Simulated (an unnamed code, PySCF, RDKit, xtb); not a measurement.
# WH2SO3: ranking a sample of isomers

A sample of isomers of WH2SO3 is drawn. Aim: find which of them has the lowest free energy at 298.15 K, then its properties. The sample is small against all isomers, and the most stable one of this formula need not be in it. One structure proposed beforehand is put among the starts (marked given), to see whether the search confirms or beats it.

The funnel: GFN2-xTB relaxations, single points with a density functional, relaxations at PBE0-D3(BJ)/def2-SVP, harmonic vibrations, and a last energy at a higher level. All values are calculated.

3 further runs of the same task are left out: 3 set aside as unsound or not needed.

### 1 Possible bonding patterns

Isomers were drawn by moving bonds and hydrogen atoms under normal valences; this is a sample, not all of them. O–O, O–halogen and N–halogen bonds and N–N–N chains are not drawn. That gives 1 candidate.

```tsv
label	SMILES	spin
c435	[O]=[W]([OH])([OH])=[S]	singlet
```

Candidates are built by distance geometry, with a force field where one applies, in up to four conformers (letters a to d). 4 starts with atoms placed at random are added, to find patterns that the rules miss. 12 more come from a given structure, shaken or with two atoms exchanged.

### 2 First filter: tight binding

All 18 starts are relaxed the same way. One of them, c602 (atoms placed at random), in full:

start.xyz reads:

```xyz
7
c602
O     -1.158690    -0.943170    -1.521450
O     -0.900590     0.308800     0.825420
O      0.313880     1.049670    -0.326390
S      0.227990    -0.728810     0.836180
W      0.770910    -0.417060    -1.784420
H      0.249500     2.158920    -0.785170
H      0.585060    -1.055140    -0.216400
```

Started as:

```console
$ xtb start.xyz --gfn 2 --opt
```

Standard output, cut to the lines that bear on the results:

```text
* xtb version 6.7.1
[...]
          :  # basis functions                  34          :
[...]
          :  # electrons                        32          :
[...]
          :  Hamiltonian                  GFN2-xTB          :
[...]
          :  net charge                          0          :
          :  unpaired electrons                  0          :
[...]
   *** convergence criteria satisfied after 67 iterations ***
[...]
   *** GEOMETRY OPTIMIZATION CONVERGED AFTER 48 ITERATIONS ***
[...]
   *** convergence criteria satisfied after 4 iterations ***
[...]
         ::                     SUMMARY                     ::
         :::::::::::::::::::::::::::::::::::::::::::::::::::::
         :: total energy             -19.022927514224 Eh    ::
         :: gradient norm              0.000886153698 Eh/a0 ::
         :: HOMO-LUMO gap              2.431154972058 eV    ::
         ::.................................................::
         :: SCC energy               -19.081168921765 Eh    ::
         :: -> isotropic ES           -0.076338613655 Eh    ::
         :: -> anisotropic ES         -0.010075828411 Eh    ::
         :: -> anisotropic XC          0.004561247686 Eh    ::
         :: -> dispersion             -0.005867281417 Eh    ::
         :: repulsion energy           0.058241407541 Eh    ::
         :: add. restraining           0.000000000000 Eh    ::
         :: total charge               0.000000000000 e     ::
         :::::::::::::::::::::::::::::::::::::::::::::::::::::
[...]
        16        2.0000           -0.3724174             -10.1340 (HOMO)
        17                         -0.2830741              -7.7028 (LUMO)
[...]
     #   Z          covCN         q      C6AA      α(0)
     1   8 O        0.830    -0.536    24.603     6.650
     2   8 O        1.678    -0.447    21.774     6.300
     3   8 O        1.632    -0.509    23.100     6.488
     4  16 S        1.792    -0.063   143.636    20.172
     5  74 W        4.345     1.352   360.501    41.876
     6   1 H        0.805     0.350     0.589     1.205
     7   1 H        0.924    -0.147     7.549     4.297
[...]
     #   Z sym  total        # sym  WBO       # sym  WBO       # sym  WBO
 ---------------------------------------------------------------------------
     1   8 O    2.360 --     5 W    2.105
     2   8 O    2.219 --     4 S    1.171     5 W    0.912
     3   8 O    2.213 --     5 W    1.176     6 H    0.820
     4  16 S    2.510 --     2 O    1.171     5 W    1.153
     5  74 W    6.266 --     1 O    2.105     3 O    1.176     4 S    1.153
                             2 O    0.912     7 H    0.872
     6   1 H    0.878 --     3 O    0.820
     7   1 H    0.978 --     5 W    0.872
 ---------------------------------------------------------------------------
[...]
molecular dipole:
                 x           y           z       tot (Debye)
 q only:        1.379       0.377      -0.541
   full:        1.351       1.538      -1.066       5.867
molecular quadrupole (traceless):
[...]
          | TOTAL ENERGY              -19.022927514224 Eh   |
          | GRADIENT NORM               0.000886153698 Eh/α |
          | HOMO-LUMO GAP               2.431154972058 eV   |
           -------------------------------------------------
[...]
```

### 3 What the search left

17 of the 18 relaxations converged; 10 ended on a minimum already found. 7 distinct structures remain:

```tsv
label	start	SMILES after	spin	energy (kcal/mol)
c602	random	[O][WH]1([OH])[O][S]1 ‡	singlet	0.0
c373	altered	[O]=[W]([OH])([OH])=[S]	singlet	18.4
c732	altered	[O][W]([O])([OH])[SH] ‡	singlet	27.9
c045	random	[O][WH]1([SH])[O][O]1 ‡	singlet	28.2
c564	random	[O][WH2]1[O][O][S]1 ‡	singlet	32.7
c590	altered	[O][W]([OH])([OH])[S] ‡	triplet	73.1
c764	altered	[O][W]([O])([OH])[SH] ‡	triplet	96.7
```

‡ marks the bonded skeleton alone, with all bonds drawn single: no Lewis structure was assigned that passes a check against the bond lengths.

GFN2-xTB has no spin polarisation, so it can't rank spin states and is rough for open shells.

### 4 Second filter: single points

A choice of the minima (the low ones first, few conformers of a pattern, up to a cap) and the lowest that fell apart get a single point at r2SCAN-D4/def2-SVP on the tight-binding geometry. The lowest singlets are also tried as triplets at the same geometry (label ending in t). The first, c602:

input.yaml reads:

```yaml
crystal:
  periodic: [false, false, false]
  atoms:
    - {symbol: O, position_ang: [-1.202693, -0.857615, -1.579066]}
    - {symbol: O, position_ang: [-0.758614, 0.330817, 1.054418]}
    - {symbol: O, position_ang: [0.529445, 1.388310, -1.024906]}
    - {symbol: S, position_ang: [-0.447182, -1.261922, 1.558818]}
    - {symbol: W, position_ang: [0.017062, -0.331722, -0.544029]}
    - {symbol: H, position_ang: [0.507124, 2.266953, -1.425325]}
    - {symbol: H, position_ang: [1.442917, -1.161611, -1.012140]}
basis:
  gaussian: {orbitals: def2-SVP}
hamiltonian: {xc: {name: r2SCAN}, dispersion: d4}
scf: {lower_state_search: "off"}
```

Started as:

```console
$ dft run input.yaml --threads 2 --pin off --max-ram 4350MiB --events-out events.jsonl --progress --plain --runs-dir runs
```

Standard output, cut to the lines that bear on the results:

```text
Warning: RAYON_NUM_THREADS=2 ignored (pool sized by the plan → 2); use --threads N
Functional definition: r2SCAN
  name "r2SCAN"
[...]
1057 factors; their error is unknown
[...]
mean field -18826.11235920 eV, -691.8468684032 hartree, gradient 5.6e-6 eV, S^2 0.000000; 0 other end points of the search recorded, 0 dependent functions left out
reference -18826.11238104 eV, -691.8468692060 hartree; 28, 28 occupied and 74, 74 virtual orbitals, 1057 factors
Total energy: -18826.15822052 eV, -691.8485537757 hartree
Checks for a lower state left out: stability, starts, cluster_reference, orbital_swaps, neighbouring_geometries, increment
```

Wall time 5.1 s (2 threads of Intel Xeon at 2.50GHz (Skylake/Cascade Lake), shared host); peak memory 0.14 GiB.

Relative energies in kcal/mol, each column from its lowest structure that stays in one piece:

```tsv
label	SMILES	spin	GFN2-xTB	r2SCAN-D4/def2-SVP
c373	[O]=[W]([OH])([OH])=[S]	singlet	18.4	0.0
c732	[O][W]([O])([OH])[SH] ‡	singlet	27.9	6.1
c602	[O][WH]1([OH])[O][S]1 ‡	singlet	0.0	66.9
c373t	[O]=[W]([OH])([OH])=[S]	triplet	–	79.3
c732t	[O][W]([O])([OH])[SH] ‡	triplet	–	106.6
c602t	[O][WH]1([OH])[O][S]1 ‡	triplet	–	109.9
c045	[O][WH]1([SH])[O][O]1 ‡	singlet	28.2	113.9
```

‡ marks the bonded skeleton alone, with all bonds drawn single: no Lewis structure was assigned that passes a check against the bond lengths.

### 5 Refinement at PBE0-D3(BJ)/def2-SVP

3 candidates are relaxed at PBE0-D3(BJ)/def2-SVP (chosen among the lowest in one piece). The first, c373:

input.yaml reads:

```yaml
crystal:
  periodic: [false, false, false]
  atoms:
    - {symbol: O, position_ang: [-1.387076, -1.342633, 0.347253]}
    - {symbol: O, position_ang: [0.910578, 0.052491, 1.457402]}
    - {symbol: O, position_ang: [0.348194, 0.028491, -1.543609]}
    - {symbol: S, position_ang: [-1.636296, 1.798129, 0.368208]}
    - {symbol: W, position_ang: [-0.397255, 0.003311, 0.150143]}
    - {symbol: H, position_ang: [1.447642, -0.070290, 2.253356]}
    - {symbol: H, position_ang: [0.557122, -0.117573, -2.477405]}
basis:
  gaussian:
    orbitals: def2-SVP
hamiltonian:
  xc: {name: PBE0}
  dispersion: d3bj
scf:
  lower_state_search: "off"
relax:
  f_tol: 0.003
```

Started as:

```console
$ dft run input.yaml --threads 2 --pin off --max-ram 4350MiB --events-out events.jsonl --progress --plain --runs-dir runs
```

Standard output, cut to the lines that bear on the results:

```text
Warning: RAYON_NUM_THREADS=2 ignored (pool sized by the plan → 2); use --threads N
[...]
Functional definition: PBE0
  name "PBE0"
[...]
1045 factors; integrals over basis functions are off by at most 2.0e-4 eV
[...]
mean field -18820.62003138 eV, -691.6450290787 hartree, gradient 4.5e-6 eV, S^2 0.000000; 0 other end points of the search recorded, 0 dependent functions left out
[...]
reference -18820.62007900 eV, -691.6450308288 hartree; 28, 28 occupied and 74, 74 virtual orbitals, 1045 factors
relax step   1: F+E_penalty+E_count = -18820.77876925 eV  Δ(F+E_penalty+E_count) = +0.000e0 eV  max|allowed force component| = 2.075e0 eV/Å  Δτ_max = 0.0000 Å  (17 SCF iters, accepted)
[...]
relax step   9: F+E_penalty+E_count = -18820.98218053 eV  Δ(F+E_penalty+E_count) = -2.757e-5 eV  max|allowed force component| = 1.193e-1 eV/Å  Δτ_max = 0.0099 Å  (25 SCF iters, accepted)
[...]
relax step  32: F+E_penalty+E_count = -18821.01632349 eV  Δ(F+E_penalty+E_count) = -4.600e-7 eV  max|allowed force component| = 4.586e-4 eV/Å  Δτ_max = 0.0002 Å  (15 SCF iters, accepted)
Total energy: -18821.01637256 eV, -691.6595943485 hartree
Atom 0 at    -1.350263    -1.348587     0.096483 Å, force    -0.000159    -0.000309     0.000021 eV/Å
Atom 1 at     0.969446    -0.266341     1.455974 Å, force    -0.000116     0.000054     0.000270 eV/Å
Atom 2 at     0.459239     0.233802    -1.561833 Å, force     0.000036    -0.000179    -0.000383 eV/Å
Atom 3 at    -1.497425     1.732689     0.602193 Å, force    -0.000041    -0.000065    -0.000061 eV/Å
Atom 4 at    -0.325441     0.004715     0.127794 Å, force     0.000008     0.000459     0.000123 eV/Å
Atom 5 at     1.223707     0.329232     2.169925 Å, force     0.000215    -0.000133    -0.000063 eV/Å
Atom 6 at     0.363647    -0.333583    -2.335188 Å, force     0.000058     0.000173     0.000092 eV/Å
Dipole moment:     0.592093    -0.043249    -0.144776 e Å
Checks for a lower state left out: stability, starts, cluster_reference, orbital_swaps, neighbouring_geometries, increment
```

Wall time 3.1 min (2 threads of Intel Xeon at 2.50GHz (Skylake/Cascade Lake), shared host); peak memory 0.21 GiB.

Energy change by step (eV): 0.0000, -0.0588, -0.0797, -0.1085, -0.0800, -0.1667, -0.1771, -0.2034, -0.2034, -0.2035, -0.2029, -0.2062, -0.2039, -0.2075, -0.2081, -0.2100, -0.2109, -0.2198, -0.2231, -0.2264, -0.2302, -0.2331, -0.2345, -0.2363, -0.2373, -0.2375, -0.2375, -0.2375, -0.2375, -0.2375.

After the run. Bond lengths: O1–W5 1.698 Å, O2–W5 1.875 Å, O3–W5 1.877 Å, S4–W5 2.141 Å, O2–H6 0.964 Å, O3–H7 0.964 Å. Angles: O1–W5–O2 108.3°, O1–W5–O3 109.5°, O1–W5–S4 108.5°, O2–W5–O3 111.5°, O2–W5–S4 109.7°, O3–W5–S4 109.3°, W5–O2–H6 128.1°, W5–O3–H7 127.5°.

### 6 The relaxed candidates

```tsv
label	spin	r2SCAN-D4/def2-SVP (kcal/mol)	PBE0-D3(BJ)/def2-SVP, relaxed (kcal/mol)	time
c373	singlet	0.0	0.0	3.1 min
c732	singlet	6.1	4.6	2.9 min
c602	singlet	66.9	53.4	88 s
```

c373: Bond lengths: O1–W5 1.698 Å, O2–W5 1.875 Å, O3–W5 1.877 Å, S4–W5 2.141 Å, O2–H6 0.964 Å, O3–H7 0.964 Å. Angles: O1–W5–O2 108.3°, O1–W5–O3 109.5°, O1–W5–S4 108.5°, O2–W5–O3 111.5°, O2–W5–S4 109.7°, O3–W5–S4 109.3°, W5–O2–H6 128.1°, W5–O3–H7 127.5°.

c732: Bond lengths: O1–W5 1.701 Å, O2–W5 1.879 Å, O3–W5 1.703 Å, S4–W5 2.351 Å, O2–H6 0.963 Å, S4–H7 1.354 Å. Angles: O1–W5–O2 111.5°, O1–W5–O3 109.5°, O1–W5–S4 105.3°, O2–W5–O3 109.2°, O2–W5–S4 112.7°, O3–W5–S4 108.6°, W5–O2–H6 130.1°, W5–S4–H7 94.3°.

c602: Bond lengths: O2–S4 1.711 Å, O1–W5 1.690 Å, O2–W5 1.905 Å, O3–W5 1.871 Å, S4–W5 2.335 Å, O3–H6 0.964 Å, W5–H7 1.688 Å. Some angles: O2–S4–W5 53.5°, S4–O2–W5 80.3°, O1–W5–O2 108.3°, O1–W5–O3 115.9°, O1–W5–S4 117.2°, O2–W5–O3 113.5°, O2–W5–S4 46.2°, O3–W5–S4 126.9°, O1–W5–H7 95.5°, O2–W5–H7 126.4°.

### 7 Vibrations and thermal terms

The lowest few in one piece go on as finalists. Harmonic vibrations at PBE0-D3(BJ)/def2-SVP test each finalist and give the zero-point energy and the thermal terms. The first, c373:

input.yaml reads:

```yaml
crystal:
  periodic: [false, false, false]
  atoms:
    - {symbol: O, position_ang: [-1.350263, -1.348587, 0.096483]}
    - {symbol: O, position_ang: [0.969446, -0.266341, 1.455974]}
    - {symbol: O, position_ang: [0.459239, 0.233802, -1.561833]}
    - {symbol: S, position_ang: [-1.497425, 1.732689, 0.602193]}
    - {symbol: W, position_ang: [-0.325441, 0.004715, 0.127794]}
    - {symbol: H, position_ang: [1.223707, 0.329232, 2.169925]}
    - {symbol: H, position_ang: [0.363647, -0.333583, -2.335188]}
basis:
  gaussian: {orbitals: def2-SVP}
hamiltonian: {xc: pbe0, dispersion: d3bj}
scf: {lower_state_search: "off"}
phonons: {}
```

Started as:

```console
$ dft run input.yaml --threads 2 --pin off --max-ram 4350MiB --events-out events.jsonl --progress --plain --runs-dir runs
```

Standard output, cut to the lines that bear on the results:

```text
Warning: RAYON_NUM_THREADS=2 ignored (pool sized by the plan → 2); use --threads N
[... 2 set-up lines as earlier in the session ...]
[...]
1049 factors; integrals over basis functions are off by at most 2.1e-4 eV
[...]
mean field -18820.85376311 eV, -691.6536185615 hartree, gradient 5.6e-6 eV, S^2 0.000000; 0 other end points of the search recorded, 0 dependent functions left out
[...]
reference -18820.85381201 eV, -691.6536203583 hartree; 28, 28 occupied and 74, 74 virtual orbitals, 1049 factors
[...]
1049 factors; integrals over basis functions are off by at most 2.1e-4 eV
mean field -18820.85367874 eV, -691.6536154610 hartree, gradient 2.4e-6 eV, S^2 0.000000; 0 other end points of the search recorded, 0 dependent functions left out
[...]
reference -18820.85372763 eV, -691.6536172575 hartree; 28, 28 occupied and 74, 74 virtual orbitals, 1049 factors
[...]
Total energy: -18821.01638556 eV, -691.6595948261 hartree
Atom 0 at    -1.350263    -1.348587     0.096483 Å, force    -0.000126    -0.000180     0.000335 eV/Å
Atom 1 at     0.969446    -0.266341     1.455974 Å, force    -0.000091     0.000024     0.000308 eV/Å
Atom 2 at     0.459239     0.233802    -1.561833 Å, force     0.000110    -0.000064    -0.000269 eV/Å
Atom 3 at    -1.497425     1.732689     0.602193 Å, force    -0.000064    -0.000065    -0.000025 eV/Å
Atom 4 at    -0.325441     0.004715     0.127794 Å, force    -0.000093     0.000245    -0.000328 eV/Å
Atom 5 at     1.223707     0.329232     2.169925 Å, force     0.000169    -0.000158    -0.000089 eV/Å
Atom 6 at     0.363647    -0.333583    -2.335188 Å, force     0.000094     0.000198     0.000066 eV/Å
Dipole moment:     0.592094    -0.043249    -0.144777 e Å
Vibrations: 179.48 186.80 200.78 210.32 249.76 268.53 301.71 545.16 561.51 570.03 744.03 751.14 1036.34 3909.06 3914.35 cm⁻¹, zero-point energy 0.844890 eV
Checks for a lower state left out: stability, starts, cluster_reference, orbital_swaps, neighbouring_geometries, increment
```

It took 3.4 min on 2 threads of Intel Xeon at 2.50GHz (Skylake/Cascade Lake), shared host; peak memory 0.21 GiB.

### 8 Thermal terms of the finalists

At 298.15 K and 1 atm, ideal gas, rigid rotor and harmonic oscillator:

```tsv
label	SMILES	spin	point group	lowest mode (cm⁻¹)	zero-point (kcal/mol)	G − E (kcal/mol)
c373	[O]=[W]([OH])([OH])=[S]	singlet	C1	179	19.5	-1.4
c732	[O][W]([O])([OH])[SH] ‡	singlet	C1	147	18.0	-3.0
c602	[O][WH]1([OH])[O][S]1 ‡	singlet	C1	149	18.4	-2.0
```

Chiral structures get −RT ln 2 for their mirror image.

‡ marks the bonded skeleton alone, with all bonds drawn single: no Lewis structure was assigned that passes a check against the bond lengths.

### 9 Last filter: a higher level

Single points at CCSD(T)/def2-SVP + MP2/def2-TZVPP - MP2/def2-SVP on the refined geometries decide the order.

c373, CCSD(T)/def2-SVP:

input.yaml: that of step 7 with these lines changed.

```diff
@@ -12,4 +12,3 @@
   gaussian: {orbitals: def2-SVP}
-hamiltonian: {xc: pbe0, dispersion: d3bj}
-scf: {lower_state_search: "off"}
-phonons: {}
+magnetization: {spin_polarized: false, initial_magnetization: 0}
+correlation: {method: ccsd_t, frozen_orbitals: {S: 5, H: 0, W: 0, O: 1}}
```

Started as:

```console
$ dft run input.yaml --threads 2 --pin off --max-ram 4350MiB --events-out events.jsonl --progress --plain --runs-dir runs
```

Standard output, cut to the lines that bear on the results:

```text
Warning: RAYON_NUM_THREADS=2 ignored (pool sized by the plan → 2); use --threads N
Functional definition: HF
  name "HF"
[...]
963 factors; integrals over basis functions are off by at most 8.0e-4 eV
[...]
mean field -18761.83648496 eV, -689.4847735928 hartree, gradient 2.1e-6 eV, S^2 0.000000; 0 other end points of the search recorded, 0 dependent functions left out
8 core orbitals not correlated: weight in the atoms' cores, before any rotation towards them, 1.000 or more for the frozen orbitals, at most 0.000 for the correlated occupied ones
reference -18761.83648496 eV, -689.4847735928 hartree; 20, 20 occupied and 74, 74 virtual orbitals, 963 factors
second order -29.58061760 eV of doubles, -0.00000000 eV of singles
cycle   1  -26.43883811 eV  change     3.1e0 eV  update   2.9e-1
[...]
cycle  13  -28.28622550 eV  change   -4.2e-5 eV  update   6.7e-6
perturbative correction -1.38457150 eV, -0.0508820640 hartree
Total energy: -18791.50728195 eV, -690.5751552707 hartree
```

Wall time 29 s (2 threads of Intel Xeon at 2.50GHz (Skylake/Cascade Lake), shared host); peak memory 0.51 GiB.

### 10 c373 at MP2/def2-TZVPP

input.yaml: that of step 9 with these lines changed.

```diff
@@ -11,4 +11,7 @@
 basis:
-  gaussian: {orbitals: def2-SVP}
-magnetization: {spin_polarized: false, initial_magnetization: 0}
-correlation: {method: ccsd_t, frozen_orbitals: {S: 5, H: 0, W: 0, O: 1}}
+  gaussian:
+    orbitals: def2-TZVPP
+total_charge: 0
+correlation:
+  method: mp2
+  frozen_orbitals: {S: 5, H: 0, W: 0, O: 1}
```

Started as:

```console
$ dft run input.yaml --threads 2 --pin off --max-ram 4350MiB --events-out events.jsonl --progress --plain --runs-dir runs
```

Standard output:

```text
Warning: RAYON_NUM_THREADS=2 ignored (pool sized by the plan → 2); use --threads N
[... 2 set-up lines as earlier in the session ...]
  exchange = exact_x
  correlation = 0
1402 factors; integrals over basis functions are off by at most 7.2e-4 eV
mean field evaluation 1: about -18763.5169 eV, gradient 7.6e1 eV
mean field evaluation 2: about -18763.8314 eV, gradient 7.7e1 eV
mean field evaluation 4: about -18774.1735 eV, gradient 1.3e1 eV
mean field evaluation 8: about -18774.5112 eV, gradient 1.2e0 eV
mean field evaluation 16: about -18774.5160 eV, gradient 1.7e-6 eV
mean field -18774.51597827 eV, -689.9507363773 hartree, gradient 1.9e-6 eV, S^2 0.000000; 1 other end points of the search recorded, 0 dependent functions left out
8 core orbitals not correlated: weight in the atoms' cores, before any rotation towards them, 1.000 or more for the frozen orbitals, at most 0.000 for the correlated occupied ones
reference -18774.51597827 eV, -689.9507363773 hartree; 20, 20 occupied and 191, 191 virtual orbitals, 1402 factors
second order -38.36512090 eV of doubles, -0.00000000 eV of singles
Total energy: -18812.88109916 eV, -691.3606285655 hartree
```

Run time: 15 s. Hardware: 2 threads of Intel Xeon at 2.50GHz (Skylake/Cascade Lake), shared host; peak memory 0.51 GiB.

### 11 c732 at CCSD(T)/def2-SVP

input.yaml reads:

```yaml
crystal:
  periodic: [false, false, false]
  atoms:
    - symbol: O
      position_ang: [-1.253467, -1.521562, 0.554593]
    - symbol: O
      position_ang: [1.004643, 0.212445, 1.366885]
    - symbol: O
      position_ang: [-1.478743, 1.227373, 0.211596]
    - symbol: S
      position_ang: [0.326922, -0.392860, -2.044601]
    - symbol: W
      position_ang: [-0.409014, -0.096923, 0.168027]
    - symbol: H
      position_ang: [1.382718, -0.362355, 2.041257]
    - symbol: H
      position_ang: [0.426952, 0.933880, -2.297756]
basis:
  gaussian:
    orbitals: def2-SVP
total_charge: 0
correlation:
  method: ccsd_t
  frozen_orbitals: {S: 5, H: 0, W: 0, O: 1}
```

Started as:

```console
$ dft run input.yaml --threads 2 --pin off --max-ram 4350MiB --events-out events.jsonl --progress --plain --runs-dir runs
```

Standard output, cut to the lines that bear on the results:

```text
Warning: RAYON_NUM_THREADS=2 ignored (pool sized by the plan → 2); use --threads N
[... 2 set-up lines as earlier in the session ...]
[...]
962 factors; integrals over basis functions are off by at most 1.1e-3 eV
[...]
mean field -18761.47546300 eV, -689.4715062806 hartree, gradient 2.1e-6 eV, S^2 0.000000; 0 other end points of the search recorded, 0 dependent functions left out
8 core orbitals not correlated: weight in the atoms' cores, before any rotation towards them, 1.000 or more for the frozen orbitals, at most 0.000 for the correlated occupied ones
reference -18761.47546300 eV, -689.4715062806 hartree; 20, 20 occupied and 74, 74 virtual orbitals, 962 factors
second order -29.93095597 eV of doubles, -0.00000000 eV of singles
cycle   1  -26.47968199 eV  change     3.5e0 eV  update   3.0e-1
[...]
cycle  13  -28.52441907 eV  change   -3.9e-5 eV  update   6.0e-6
perturbative correction -1.41142325 eV, -0.0518688476 hartree
Total energy: -18791.41130532 eV, -690.5716281946 hartree
```

Run time: 28 s. Hardware: 2 threads of Intel Xeon at 2.50GHz (Skylake/Cascade Lake), shared host; peak memory 0.51 GiB.

(Continued in part 2 of 2.)
